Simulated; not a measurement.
# Y2AlSi2: the cost of one run

Program: an electronic-structure code. Level of theory: DFT PBE, scalar-relativistic, plane waves, PAW. These are calculated values, not measurements.

1 further run of the same task is left out (set aside as unsound or not needed).

### Step 1. The system as given

Symmetry: Immm, No. 71, orthorhombic system. The conventional cell has a = 4.079 Å, b = 5.732 Å, c = 8.737 Å, α = 90.00°, β = 90.00°, γ = 90.00°. Y (site symmetry mm2) is surrounded by 6 Si at 3.00 to 3.02 Å and 4 Al at 3.25 to 3.41 Å. Al (site symmetry mmm) has 4 Si at 2.63 Å as nearest neighbours. Si (site symmetry m2m) has 1 Si at 2.42 Å and 2 Al at 2.63 Å and 6 Y at 3.00 to 3.02 Å as nearest neighbours.

As a file:

```
Y Al Si
1.0
    -2.03952    2.86611    4.36867
     2.03952   -2.86611    4.36867
     2.03952    2.86611   -4.36867
Y Al Si
2 1 2
Direct
  0.28929 0.78929 0.50000
  0.71071 0.21071 0.50000
  0.00000 0.00000 0.00000
  0.28923 0.50000 0.78923
  0.71077 0.50000 0.21077
```

This cell was relaxed beforehand with the same method: volume 20.43 Å³/atom, gap on the mesh none (metal).

Reference energy of this cell: -9510.1774 eV (5 atoms, 10×10×10 mesh, zero smearing).

### Step 2. Cell: atoms packed at random at 1.08 times the crystal's volume

4 Y, 2 Al, 4 Si were thrown into a skewed cell at random, at 1.08 times a reference volume of the solid, and pushed apart as soft spheres.

The cell holds 4 Y, 2 Al, 4 Si: a = 6.038 Å, b = 5.502 Å, c = 6.700 Å, α = 90.63°, β = 96.88°, γ = 93.06°.

### Step 3. Relaxing on a coarse mesh

Cell and atoms move without symmetry, on a coarse mesh with loose thresholds.

The input, input.yaml:

```yaml
crystal:
  lattice:
    - [6.023737, -0.154942, -0.381726]
    - [-0.154942, 5.499886, -0.0381]
    - [-0.381726, -0.0381, 6.689265]
  atoms:
    - { symbol: "Y", position: [0.3568540386, 0.2244673735, 0.4963408519] }
    - { symbol: "Y", position: [0.289560917, 0.0874826994, 0.9829499659] }
    - { symbol: "Y", position: [0.802721674, 0.0626434712, 0.2631621229] }
    - { symbol: "Y", position: [0.8883801129, 0.5235499845, 0.9394132751] }
    - { symbol: Al, position: [0.2044104992, 0.7135630061, 0.3135265259] }
    - { symbol: Al, position: [0.5887340001, 0.737918391, 0.5726945691] }
    - { symbol: Si, position: [0.8256873085, 0.0184854831, 0.7625353469] }
    - { symbol: Si, position: [0.0568612374, 0.8073300014, 0.6051802256] }
    - { symbol: Si, position: [0.4988687474, 0.5546843522, 0.1750216571] }
    - { symbol: Si, position: [0.3955271507, 0.5915450729, 0.8368392906] }
  symmetry: { detect: false }
basis:
  ecutwfc: 420
kpoints:
  mp_grid: { grid: [2, 3, 2], shift: [0.5, 0.0, 0.5] }
hamiltonian:
  xc: pbe
scf:
  occupations: { method: gaussian, width: 0.1 }
  lower_state_search: "off"
output:
  forces: true
  stress: true
  eigenvalues: true
relax:
  adjacent_minimum: "off"
  f_tol: 0.04
  max_steps: 70
  cell: { stress_tol: 0.3 }
```

The run is started by

```bash
> dft run input.yaml --threads 2 --pin off --max-ram 4096MiB --backend cpu --events-out ev --progress --plain --runs-dir out
```

Q: Estimate wall time and peak memory on 2 threads of Intel Xeon 6975P-C (Granite Rapids), shared host.

About 32 s, with a peak of 0.52 GiB.
